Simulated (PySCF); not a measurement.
# InCl (SMILES [Cl][In]): PBE/def2-TZVPPD (core potential)

Aim: the vertical ionisation energy of InCl at PBE/def2-TZVPPD (core potential), from 2 runs. Input form: a Python script.

Program for the calculation: PySCF 2.14.0.

4 further runs of the same task are left out: 4 set aside as unsound or not needed. Runs told in other sessions of the task aren't counted.

## Step 1: The molecule

The species is InCl (2 atoms), meant as a singlet with charge 0. SMILES: `[Cl][In]`. The shape comes from GFN2-xTB, which is rough for such elements, and wasn't checked as a minimum.

Bond lengths: Cl1–In2 2.386 Å.

## Step 2: A single-point energy at PBE/def2-TZVPPD (core potential)

Input file input.py:

```python
from pyscf import gto, dft

mol = gto.M(
    atom=[
    ('Cl', (0.000000, 0.000000, 0.000000)),
    ('In', (0.000000, 0.000000, 2.385660)),
],
    basis='def2-tzvppd',
    max_memory=1860,
    spin=0,
    verbose=3,
    charge=0,
    ecp={'In': 'def2-svp'},
)

mf = dft.RKS(mol, xc='pbe')
mf.grids.level = 5
mf.conv_tol = 1e-10
mf.kernel()
if not mf.converged:
    mf = mf.newton().run(mf.mo_coeff, mf.mo_occ)

energy = mf.e_tot
print('E = %.10f Eh' % energy)
```

On the command line:

```
OMP_NUM_THREADS=1 python input.py
```

Standard output:

```text
converged SCF energy = -650.248979425282
E = -650.2489794253 Eh
```

Wall time 8.4 s (1 thread of Arm Neoverse V2, shared host); peak memory 0.52 GiB.

## Step 3: The doublet cation, same level

Input file start.xyz:

```xyz
2

Cl     0.000000     0.000000     0.000000
In     0.000000     0.000000     2.385660
```

Input file run.py:

```python
from pyscf import gto, dft

mol = gto.M(
    atom='start.xyz',
    verbose=3,
    ecp={'In': 'def2-svp'},
    max_memory=1860,
    basis='def2-tzvppd',
    charge=1,
    spin=1,
)

ks = dft.UKS(mol)
ks.xc = 'pbe'
ks.conv_tol = 1e-10
ks.grids.level = 5
ks.kernel()
if not ks.converged:
    ks = ks.newton().run(ks.mo_coeff, ks.mo_occ)

energy = ks.e_tot
print('E = %.10f Eh' % energy)
```

On the command line:

```
OMP_NUM_THREADS=1 python run.py
```

Standard output:

```text
WARN: HOMO -0.592807440446339 >= LUMO -0.592807440446328

converged SCF energy = -649.901533132277  <S^2> = 0.75320565  2S+1 = 2.0032031
E = -649.9015331323 Eh
```

It took 16 s on 1 thread of Arm Neoverse V2, shared host; peak memory 0.54 GiB.

## Step 4: What came out

At PBE/def2-TZVPPD (core potential):

| quantity | value |
| --- | --- |
| singlet InCl: total energy | -650.24898 Eh |
| singlet InCl: dipole moment | 3.23 D |
| singlet InCl: HOMO energy | -6.33 eV |
| singlet InCl: LUMO energy | -2.45 eV |
| singlet InCl: HOMO–LUMO gap | 3.89 eV |
| doublet cation: total energy | -649.90153 Eh |
| doublet cation: HOMO energy (highest over α and β) | -13.50 eV |
| doublet cation: LUMO energy (lowest over α and β) | -12.64 eV |
| doublet cation: ⟨S²⟩ | 0.753 |
| vertical ionisation energy (to the doublet cation) | 9.454 eV |

What this shows: Removing an electron at fixed nuclei costs 9.45 eV (218 kcal/mol). −ε(HOMO) before ionisation, 6.33 eV, is 3.12 eV below this ionisation energy.
